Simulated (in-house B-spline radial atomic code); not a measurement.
**Pb⁺: excited configurations**

Aim: the energies of several excited configurations of Pb⁺ above a reference configuration, each from its own self-consistent run.

The numbers are computed with in-house B-spline radial atomic code version 1 (scalar-relativistic (spin-free one-electron X2C) B3LYP, spin-polarised, spherical density, exact exchange averaged over the configuration, Fermi nucleus, basis-set limit), except any that are marked as measured or tabulated.

## (1) The atom as given

- element: lead (Z = 82)
- charge: +1
- electrons: 81
- configuration: [Xe] 4f14 5d10 6s2 6p1
- Hamiltonian: scalar-relativistic (X2C)
- nucleus: Fermi, rms radius 5.501 fm

The outer shells:

[Xe] 4f14 5d10 6s2 6p1
```
[Xe] core
4f [↑↓][↑↓][↑↓][↑↓][↑↓][↑↓][↑↓]
5d [↑↓][↑↓][↑↓][↑↓][↑↓]
6s [↑↓]
6p [↑ ][  ][  ]
```

Where spins are not typed, each open shell is filled with up spins first.

## (2) The reference configuration

Settings of the run:

```ini
Z = 82
electrons = 81.0
configuration = [Xe] 4f14 5d10 6s2 6p1
hamiltonian = x2c
method = b3lyp
spin_polarised = True
nucleus = fermi
rms_radius = 5.5012
mass_number = 208
atomic_mass = 207.976652005
speed_of_light = 137.035999084
exact_exchange = averaged over the configuration
```

Command:

```bash
$ python run_scf.py task.json out
```

The settings of every run stand in task.json; they run in order.

Main fields of the result record, rounded:

```text
{
  "status": "converged",
  "scf [iteration, energy, orbital gradient]": [
    [1, -20884.9507548, 0.816],
    [2, -20885.0094947, 0.21],
    [3, -20886.2183625, 0.0374],
    [4, -20886.2440318, 0.01],
    [5, -20886.2441749, 0.00429],
    [6, -20886.2444945, 0.00248],
    [7, -20886.2446361, 5.36e-05],
    [8, -20886.2446362, 2.28e-05],
    [9, -20886.2446363, 9.33e-07],
    [10, -20886.2446363, 1e-07]
  ],
  "energy [hartree]": {"total": -20886.2446362, "kinetic": 24315.3782209, "nuclear": -52863.7244673, "coulomb": 8057.2753198, "exact_exchange": -77.7331969949, "xc": -317.440512642},
  "orbitals [hartree, bohr; first row names the columns]": [
    ["name", "occ", "eps", "<r>", "<r^2>", "<1/r>", "r_max"],
    ["1s up", 1.0, -3230.7581, 0.015186, 0.00032722, 113.51, 0.0088345],
    ["1s down", 1.0, -3230.7576, 0.015186, 0.00032722, 113.51, 0.0088345],
    ["2s up", 1.0, -579.17214, 0.066706, 0.0053361, 26.77, 0.056965],
    ["2s down", 1.0, -579.172, 0.066706, 0.0053361, 26.77, 0.056965],
    ["2p up", 3.0, -499.51277, 0.060754, 0.0045325, 21.29, 0.046895],
    ["2p down", 3.0, -499.51239, 0.060754, 0.0045325, 21.29, 0.046896],
    ["3s up", 1.0, -139.80585, 0.17393, 0.034754, 9.5794, 0.16132],
    ["3s down", 1.0, -139.80551, 0.17393, 0.034754, 9.5794, 0.16132],
    ["3p up", 3.0, -116.76134, 0.17548, 0.03583, 8.1409, 0.16088],
    ["3p down", 3.0, -116.76089, 0.17548, 0.03583, 8.1409, 0.16088],
    ["3d up", 5.0, -92.034102, 0.15988, 0.029928, 7.4982, 0.13129],
    ["3d down", 5.0, -92.033843, 0.15988, 0.029928, 7.4982, 0.13129],
    ["4s up", 1.0, -32.157327, 0.38428, 0.16683, 3.999, 0.36289],
    ["4s down", 1.0, -32.156684, 0.38428, 0.16683, 3.9989, 0.36289],
    ["4p up", 3.0, -24.530114, 0.40873, 0.19, 3.4645, 0.38179],
    ["4p down", 3.0, -24.529374, 0.40873, 0.19, 3.4645, 0.3818],
    ["4d up", 5.0, -15.357149, 0.43099, 0.21446, 3.0774, 0.38883],
    ["4d down", 5.0, -15.356586, 0.43098, 0.21446, 3.0774, 0.38883],
    ["5s up", 1.0, -5.741951, 0.8564, 0.82206, 1.6345, 0.79097],
    ["5s down", 1.0, -5.7401215, 0.85647, 0.82217, 1.6343, 0.79102],
    ["5p up", 3.0, -3.5954803, 0.97664, 1.0765, 1.3734, 0.88085],
    ["5p down", 3.0, -3.5937442, 0.97646, 1.0759, 1.3734, 0.88097],
    ["4f up", 7.0, -5.3590367, 0.45378, 0.24647, 2.6747, 0.35017],
    ["4f down", 7.0, -5.3584461, 0.45377, 0.24646, 2.6748, 0.35017],
    ["5d up", 5.0, -1.1262642, 1.3023, 1.9736, 1.0092, 1.0729],
    ["5d down", 5.0, -1.1219235, 1.2967, 1.954, 1.0126, 1.0721],
    ["6s up", 1.0, -0.75133212, 2.2669, 5.8005, 0.56801, 1.9623],
    ["6s down", 1.0, -0.72500434, 2.258, 5.7623, 0.57173, 1.9511],
    ["6p up", 1.0, -0.40591837, 2.9925, 10.18, 0.4193, 2.5251]
  ],
  "sum_r [bohr^k]": {"-1": 671.4778, "1": 45.4962, "2": 57.17318}
}
```

It took 0.68 s on 1 thread, shared host.

## (3) Run with [Kr] 4d10 4f14 5s2 5p5 5d10 6s2 6p1 7f1

The settings differ from step 2 so:

```diff
@@ -2,3 +2,3 @@
 electrons = 81.0
-configuration = [Xe] 4f14 5d10 6s2 6p1
+configuration = [Kr] 4d10 4f14 5s2 5p5 5d10 6s2 6p1 7f1
 hamiltonian = x2c
```

Results of the run:

```text
{
  "status": "converged",
  "scf [iteration, energy, orbital gradient]": [
    [1, -20881.5183596, 0.816],
    [2, -20882.0486619, 0.161],
    [3, -20882.5129227, 0.019],
    [4, -20882.5179026, 0.00959],
    [5, -20882.5184346, 0.00134],
    [6, -20882.5185471, 0.00117],
    [7, -20882.5185779, 6.89e-05],
    [8, -20882.5185851, 3.42e-05],
    [9, -20882.5185892, 2.25e-05],
    [10, -20882.5185901, 1.23e-05],
    [11, -20882.5185903, 4.04e-06],
    [12, -20882.5185903, 2.44e-07]
  ],
  "energy [hartree]": {"total": -20882.5185903, "kinetic": 24311.1746174, "nuclear": -52809.7790875, "coulomb": 8010.37121887, "exact_exchange": -77.4340948874, "xc": -316.851244178},
  "orbitals [hartree, bohr; first row names the columns]": [
    ["name", "occ", "eps", "<r>"],
    ["1s up", 1.0, -3231.4171, 0.015186],
    ["1s down", 1.0, -3231.4088, 0.015186],
    ["2s up", 1.0, -579.80079, 0.066705],
    ["2s down", 1.0, -579.79613, 0.066705],
    ["2p up", 3.0, -500.1448, 0.060753],
    ["2p down", 3.0, -500.13709, 0.060754],
    ["3s up", 1.0, -140.42372, 0.17393],
    ["3s down", 1.0, -140.41768, 0.17393],
    ["3p up", 3.0, -117.37973, 0.17548],
    ["3p down", 3.0, -117.37211, 0.17548],
    ["3d up", 5.0, -92.652007, 0.15988],
    ["3d down", 5.0, -92.646308, 0.15988],
    ["4s up", 1.0, -32.77177, 0.38424],
    ["4s down", 1.0, -32.759092, 0.38425],
    ["4p up", 3.0, -25.143781, 0.40868],
    ["4p down", 3.0, -25.129936, 0.40874],
    ["4d up", 5.0, -15.969835, 0.43088],
    ["4d down", 5.0, -15.957933, 0.4307],
    ["4f up", 7.0, -5.9689909, 0.45323],
    ["4f down", 7.0, -5.9560496, 0.45267],
    ["5s up", 1.0, -6.3225492, 0.85194],
    ["5s down", 1.0, -6.2454301, 0.85202],
    ["5p up", 3.0, -4.1526393, 0.96667],
    ["5p down", 2.0, -4.1002248, 0.96802],
    ["5d up", 5.0, -1.6196417, 1.2497],
    ["5d down", 5.0, -1.574179, 1.2549],
    ["6s up", 1.0, -1.0915183, 2.1164],
    ["6s down", 1.0, -1.0549984, 2.1166],
    ["6p up", 1.0, -0.68169426, 2.6473],
    ["7f up", 1.0, -0.057491941, 19.605]
  ],
  "sum_r [bohr^k]": {"-1": 670.8218, "1": 62.94602, "2": 489.4917},
  "energy_minus_base [hartree]": 3.72604594
}
```

It took 1.5 s on 1 thread, shared host.

energy_minus_base is the energy less that of the reference run.

## (4) Run with [Xe] 4f14 5d10 6s1 6p1 6d1

The settings differ from step 3 so:

```diff
@@ -2,3 +2,3 @@
 electrons = 81.0
-configuration = [Kr] 4d10 4f14 5s2 5p5 5d10 6s2 6p1 7f1
+configuration = [Xe] 4f14 5d10 6s1 6p1 6d1
 hamiltonian = x2c
```

Results of the run:

```text
{
  "status": "converged",
  "scf [iteration, energy, orbital gradient]": [
    [1, -20884.3696179, 0.816],
    [2, -20884.5920116, 0.203],
    [3, -20885.6203964, 0.0336],
    [4, -20885.6377876, 0.00988],
    [5, -20885.6381155, 0.00298],
    [6, -20885.6382421, 0.0022],
    [7, -20885.6383449, 3.98e-05],
    [8, -20885.638345, 1.92e-05],
    [9, -20885.638345, 2.14e-06],
    [10, -20885.638345, 2.12e-07]
  ],
  "energy [hartree]": {"total": -20885.638345, "kinetic": 24314.425009, "nuclear": -52847.9697766, "coulomb": 8042.88686469, "exact_exchange": -77.6922208517, "xc": -317.288221173},
  "orbitals [hartree, bohr; first row names the columns]": [
    ["name", "occ", "eps", "<r>"],
    ["1s up", 1.0, -3230.9438, 0.015186],
    ["1s down", 1.0, -3230.941, 0.015186],
    ["2s up", 1.0, -579.35271, 0.066706],
    ["2s down", 1.0, -579.3512, 0.066706],
    ["2p up", 3.0, -499.69334, 0.060754],
    ["2p down", 3.0, -499.69208, 0.060754],
    ["3s up", 1.0, -139.98655, 0.17393],
    ["3s down", 1.0, -139.9846, 0.17393],
    ["3p up", 3.0, -116.94201, 0.17548],
    ["3p down", 3.0, -116.94051, 0.17548],
    ["3d up", 5.0, -92.214505, 0.15988],
    ["3d down", 5.0, -92.213424, 0.15988],
    ["4s up", 1.0, -32.338569, 0.38428],
    ["4s down", 1.0, -32.335168, 0.38429],
    ["4p up", 3.0, -24.711294, 0.40873],
    ["4p down", 3.0, -24.708648, 0.40871],
    ["4d up", 5.0, -15.53829, 0.43098],
    ["4d down", 5.0, -15.535901, 0.43096],
    ["5s up", 1.0, -5.9240559, 0.85641],
    ["5s down", 1.0, -5.9150148, 0.8567],
    ["5p up", 3.0, -3.7777735, 0.9765],
    ["5p down", 3.0, -3.7699506, 0.97494],
    ["4f up", 7.0, -5.5400561, 0.45379],
    ["4f down", 7.0, -5.5376373, 0.45373],
    ["5d up", 5.0, -1.3053118, 1.2932],
    ["5d down", 5.0, -1.2880906, 1.2814],
    ["6s up", 1.0, -0.89917447, 2.1948],
    ["6p up", 1.0, -0.52311453, 2.8052],
    ["6d up", 1.0, -0.18566854, 4.9632]
  ],
  "sum_r [bohr^k]": {"-1": 671.2834, "1": 47.81448, "2": 77.35177},
  "energy_minus_base [hartree]": 0.606291237
}
```

It took 0.55 s on 1 thread, shared host.

## (5) [Xe] 4f13 5d10 6s2 6p1 7p1

The settings differ from step 4 so:

```diff
@@ -2,3 +2,3 @@
 electrons = 81.0
-configuration = [Xe] 4f14 5d10 6s1 6p1 6d1
+configuration = [Xe] 4f13 5d10 6s2 6p1 7p1
 hamiltonian = x2c
```

Results of the run:

```text
{
  "status": "converged",
  "scf [iteration, energy, orbital gradient]": [
    [1, -20880.1413221, 0.816],
    [2, -20880.702811, 0.0565],
    [3, -20880.7825391, 0.0213],
    [4, -20880.7859576, 0.00993],
    [5, -20880.7860411, 0.00359],
    [6, -20880.7859773, 0.00213],
    [7, -20880.7859161, 0.00113],
    [8, -20880.7858827, 0.00016],
    [9, -20880.785885, 5.5e-05],
    [10, -20880.7858856, 3.99e-05],
    [11, -20880.7858859, 2.07e-05],
    [12, -20880.785886, 5.39e-06],
    [13, -20880.785886, 1.2e-06],
    [14, -20880.785886, 4.46e-07]
  ],
  "energy [hartree]": {"total": -20880.785886, "kinetic": 24311.4791672, "nuclear": -52788.7858242, "coulomb": 7990.10755353, "exact_exchange": -77.2426291401, "xc": -316.344153356},
  "orbitals [hartree, bohr; first row names the columns]": [
    ["name", "occ", "eps", "<r>"],
    ["1s up", 1.0, -3231.6885, 0.015186],
    ["1s down", 1.0, -3231.6876, 0.015186],
    ["2s up", 1.0, -580.16251, 0.06671],
    ["2s down", 1.0, -580.16052, 0.066709],
    ["2p up", 3.0, -500.49596, 0.060759],
    ["2p down", 3.0, -500.49385, 0.060758],
    ["3s up", 1.0, -140.89462, 0.17395],
    ["3s down", 1.0, -140.85668, 0.17392],
    ["3p up", 3.0, -117.84894, 0.1755],
    ["3p down", 3.0, -117.80852, 0.17547],
    ["3d up", 5.0, -93.11335, 0.15991],
    ["3d down", 5.0, -93.077819, 0.15987],
    ["4s up", 1.0, -33.142516, 0.38333],
    ["4s down", 1.0, -33.077895, 0.38339],
    ["4p up", 3.0, -25.488105, 0.40728],
    ["4p down", 3.0, -25.423891, 0.4074],
    ["4d up", 5.0, -16.291695, 0.42838],
    ["4d down", 5.0, -16.22259, 0.42861],
    ["5s up", 1.0, -6.317692, 0.84449],
    ["5s down", 1.0, -6.2974804, 0.84551],
    ["5p up", 3.0, -4.112396, 0.95724],
    ["5p down", 3.0, -4.0970331, 0.95828],
    ["4f up", 7.0, -6.2870537, 0.44616],
    ["4f down", 6.0, -6.2297294, 0.44682],
    ["5d up", 5.0, -1.5401973, 1.2356],
    ["5d down", 5.0, -1.5276502, 1.2332],
    ["6s up", 1.0, -0.99887564, 2.1115],
    ["6s down", 1.0, -0.96443137, 2.111],
    ["6p up", 1.0, -0.47081203, 4.3299],
    ["7p up", 1.0, -0.29587414, 4.9173]
  ],
  "sum_r [bohr^k]": {"-1": 670.5667, "1": 50.07835, "2": 98.66165},
  "energy_minus_base [hartree]": 5.45875028
}
```

It took 0.77 s on 1 thread, shared host.

## (6) [Xe] 4f13 5d10 6s2 6p1 7s1

The settings differ from step 5 so:

```diff
@@ -2,3 +2,3 @@
 electrons = 81.0
-configuration = [Xe] 4f13 5d10 6s2 6p1 7p1
+configuration = [Xe] 4f13 5d10 6s2 6p1 7s1
 hamiltonian = x2c
```

Results of the run:

```text
{
  "status": "converged",
  "scf [iteration, energy, orbital gradient]": [
    [1, -20880.2304131, 0.816],
    [2, -20880.7965225, 0.0568],
    [3, -20880.8682926, 0.0212],
    [4, -20880.8699739, 0.00992],
    [5, -20880.8702892, 0.000905],
    [6, -20880.870297, 0.000286],
    [7, -20880.870298, 3.52e-05],
    [8, -20880.8702981, 1.45e-05],
    [9, -20880.8702981, 2.06e-06],
    [10, -20880.8702981, 1.74e-07]
  ],
  "energy [hartree]": {"total": -20880.8702981, "kinetic": 24311.6182154, "nuclear": -52792.0044874, "coulomb": 7993.1425183, "exact_exchange": -77.2583662817, "xc": -316.368178106},
  "orbitals [hartree, bohr; first row names the columns]": [
    ["name", "occ", "eps", "<r>"],
    ["1s up", 1.0, -3231.6506, 0.015186],
    ["1s down", 1.0, -3231.6495, 0.015186],
    ["2s up", 1.0, -580.12485, 0.06671],
    ["2s down", 1.0, -580.1227, 0.066709],
    ["2p up", 3.0, -500.4582, 0.060759],
    ["2p down", 3.0, -500.45609, 0.060758],
    ["3s up", 1.0, -140.85693, 0.17394],
    ["3s down", 1.0, -140.81884, 0.17392],
    ["3p up", 3.0, -117.81114, 0.1755],
    ["3p down", 3.0, -117.77069, 0.17547],
    ["3d up", 5.0, -93.07556, 0.15991],
    ["3d down", 5.0, -93.039994, 0.15987],
    ["4s up", 1.0, -33.104901, 0.38333],
    ["4s down", 1.0, -33.040048, 0.38339],
    ["4p up", 3.0, -25.450338, 0.40729],
    ["4p down", 3.0, -25.386057, 0.4074],
    ["4d up", 5.0, -16.253959, 0.42838],
    ["4d down", 5.0, -16.184761, 0.42861],
    ["5s up", 1.0, -6.2804185, 0.84448],
    ["5s down", 1.0, -6.259773, 0.84552],
    ["5p up", 3.0, -4.0749724, 0.9574],
    ["5p down", 3.0, -4.0593705, 0.95831],
    ["4f up", 7.0, -6.2493241, 0.44616],
    ["4f down", 6.0, -6.1919129, 0.44682],
    ["5d up", 5.0, -1.5032633, 1.2359],
    ["5d down", 5.0, -1.4903178, 1.2337],
    ["6s up", 1.0, -0.96406331, 2.1159],
    ["6s down", 1.0, -0.92968921, 2.1158],
    ["6p up", 1.0, -0.55862903, 2.7044],
    ["7s up", 1.0, -0.25081532, 5.2257]
  ],
  "sum_r [bohr^k]": {"-1": 670.6064, "1": 48.77491, "2": 81.37925},
  "energy_minus_base [hartree]": 5.37433818
}
```

Run time: 0.54 s. Hardware: 1 thread, shared host.

## (7) Run with [Xe] 4f13 5d10 5f1 6s2 6p1

The settings differ from step 6 so:

```diff
@@ -2,3 +2,3 @@
 electrons = 81.0
-configuration = [Xe] 4f13 5d10 6s2 6p1 7s1
+configuration = [Xe] 4f13 5d10 5f1 6s2 6p1
 hamiltonian = x2c
```

Results of the run:

```text
{
  "status": "converged",
  "scf [iteration, energy, orbital gradient]": [
    [1, -20880.0411645, 0.816],
    [2, -20880.6219345, 0.0565],
    [3, -20880.7012025, 0.0213],
    [4, -20880.7036911, 0.0099],
    [5, -20880.7040387, 0.000894],
    [6, -20880.704056, 0.000295],
    [7, -20880.7040576, 3.83e-05],
    [8, -20880.7040577, 1.24e-05],
    [9, -20880.7040577, 1.5e-06],
    [10, -20880.7040577, 2.55e-07]
  ],
  "energy [hartree]": {"total": -20880.7040577, "kinetic": 24311.3867567, "nuclear": -52786.881685, "coulomb": 7988.35391051, "exact_exchange": -77.2375460965, "xc": -316.325493799},
  "orbitals [hartree, bohr; first row names the columns]": [
    ["name", "occ", "eps", "<r>"],
    ["1s up", 1.0, -3231.7116, 0.015186],
    ["1s down", 1.0, -3231.7108, 0.015186],
    ["2s up", 1.0, -580.18505, 0.06671],
    ["2s down", 1.0, -580.18312, 0.066709],
    ["2p up", 3.0, -500.51851, 0.060759],
    ["2p down", 3.0, -500.51651, 0.060758],
    ["3s up", 1.0, -140.91682, 0.17395],
    ["3s down", 1.0, -140.87896, 0.17392],
    ["3p up", 3.0, -117.87112, 0.1755],
    ["3p down", 3.0, -117.8308, 0.17547],
    ["3d up", 5.0, -93.135573, 0.15991],
    ["3d down", 5.0, -93.100107, 0.15987],
    ["4s up", 1.0, -33.164473, 0.38333],
    ["4s down", 1.0, -33.100015, 0.38339],
    ["4p up", 3.0, -25.510025, 0.40728],
    ["4p down", 3.0, -25.445989, 0.4074],
    ["4d up", 5.0, -16.313621, 0.42837],
    ["4d down", 5.0, -16.244662, 0.4286],
    ["5s up", 1.0, -6.3387467, 0.84446],
    ["5s down", 1.0, -6.318983, 0.84547],
    ["5p up", 3.0, -4.1332873, 0.95719],
    ["5p down", 3.0, -4.1183136, 0.9582],
    ["4f up", 7.0, -6.3089394, 0.44615],
    ["4f down", 6.0, -6.2517523, 0.44681],
    ["5d up", 5.0, -1.5604409, 1.2349],
    ["5d down", 5.0, -1.5483662, 1.2327],
    ["5f up", 1.0, -0.10212291, 7.6667],
    ["6s up", 1.0, -1.0158582, 2.1118],
    ["6s down", 1.0, -0.98280832, 2.1073],
    ["6p up", 1.0, -0.60697133, 2.6568]
  ],
  "sum_r [bohr^k]": {"-1": 670.5435, "1": 51.14417, "2": 118.0565},
  "energy_minus_base [hartree]": 5.54057856
}
```

Wall time 0.56 s (1 thread, shared host).

## (8) [Xe] 4f13 5d10 6s2 6p2

The settings differ from step 7 so:

```diff
@@ -2,3 +2,3 @@
 electrons = 81.0
-configuration = [Xe] 4f13 5d10 5f1 6s2 6p1
+configuration = [Xe] 4f13 5d10 6s2 6p2
 hamiltonian = x2c
```

Results of the run:

```text
{
  "status": "converged",
  "scf [iteration, energy, orbital gradient]": [
    [1, -20880.4922153, 0.816],
    [2, -20881.0734036, 0.0568],
    [3, -20881.1436771, 0.0212],
    [4, -20881.145639, 0.00993],
    [5, -20881.1459811, 0.000936],
    [6, -20881.1459912, 0.000387],
    [7, -20881.145993, 4.12e-05],
    [8, -20881.145993, 2.02e-05],
    [9, -20881.145993, 7.01e-07]
  ],
  "energy [hartree]": {"total": -20881.145993, "kinetic": 24311.8331909, "nuclear": -52803.5461203, "coulomb": 8004.35866642, "exact_exchange": -77.2925652769, "xc": -316.499164768},
  "orbitals [hartree, bohr; first row names the columns]": [
    ["name", "occ", "eps", "<r>"],
    ["1s up", 1.0, -3231.5082, 0.015186],
    ["1s down", 1.0, -3231.5069, 0.015186],
    ["2s up", 1.0, -579.9837, 0.06671],
    ["2s down", 1.0, -579.98157, 0.066709],
    ["2p up", 3.0, -500.31714, 0.060759],
    ["2p down", 3.0, -500.3147, 0.060759],
    ["3s up", 1.0, -140.7164, 0.17395],
    ["3s down", 1.0, -140.67817, 0.17392],
    ["3p up", 3.0, -117.6708, 0.1755],
    ["3p down", 3.0, -117.63, 0.17547],
    ["3d up", 5.0, -92.935136, 0.15991],
    ["3d down", 5.0, -92.899376, 0.15987],
    ["4s up", 1.0, -32.964747, 0.38333],
    ["4s down", 1.0, -32.899585, 0.38339],
    ["4p up", 3.0, -25.310489, 0.40729],
    ["4p down", 3.0, -25.245651, 0.4074],
    ["4d up", 5.0, -16.113989, 0.42839],
    ["4d down", 5.0, -16.0444, 0.42861],
    ["5s up", 1.0, -6.1416578, 0.84449],
    ["5s down", 1.0, -6.1198812, 0.84558],
    ["5p up", 3.0, -3.9366104, 0.95747],
    ["5p down", 3.0, -3.9197826, 0.95841],
    ["4f up", 7.0, -6.1094366, 0.44618],
    ["4f down", 6.0, -6.0516179, 0.44683],
    ["5d up", 5.0, -1.3673864, 1.2421],
    ["5d down", 5.0, -1.3519294, 1.2363],
    ["6s up", 1.0, -0.86207954, 2.167],
    ["6s down", 1.0, -0.80570113, 2.1547],
    ["6p up", 2.0, -0.47063359, 2.7906]
  ],
  "sum_r [bohr^k]": {"-1": 670.7464, "1": 46.56052, "2": 61.00815},
  "energy_minus_base [hartree]": 5.0986432
}
```

Run time: 0.48 s. Hardware: 1 thread, shared host.

## (9) Energies above the reference

| net move | configuration | 2|M_S|+1 | energy above the reference (eV) | largest <r> (bohr) |
| --- | --- | --- | --- | --- |
| 6s → 6d | [Xe] 4f14 5d10 6s1 6p1 6d1 | 4 | 16.498 | 4.96 |
| 5p → 7f | [Kr] 4d10 4f14 5s2 5p5 5d10 6s2 6p1 7f1 | 4 | 101.39 | 19.6 |
| 4f → 6p | [Xe] 4f13 5d10 6s2 6p2 | 4 | 138.74 | 2.79 |
| 4f → 7s | [Xe] 4f13 5d10 6s2 6p1 7s1 | 4 | 146.24 | 5.23 |
| 4f → 7p | [Xe] 4f13 5d10 6s2 6p1 7p1 | 4 | 148.54 | 4.92 |
| 4f → 5f | [Xe] 4f13 5d10 5f1 6s2 6p1 | 4 | 150.77 | 7.67 |

What this shows: The energies run from 16.498 eV (6s → 6d) to 150.77 eV (4f → 5f). 5 of them lie more than 60 % above minus the reference's highest level (11.046 eV), in the range where a state can decay by emitting an electron. Two partly filled shells share a symmetry and can mix in the average, which may lower the energy, for: 4f → 7p. The reference has 2|M_S|+1 = 2; 6 of the configurations differ from it in spin. These are spherical averages at the typed spins, not spectroscopic levels.

Members of this set that are not shown: 1 did not converge.
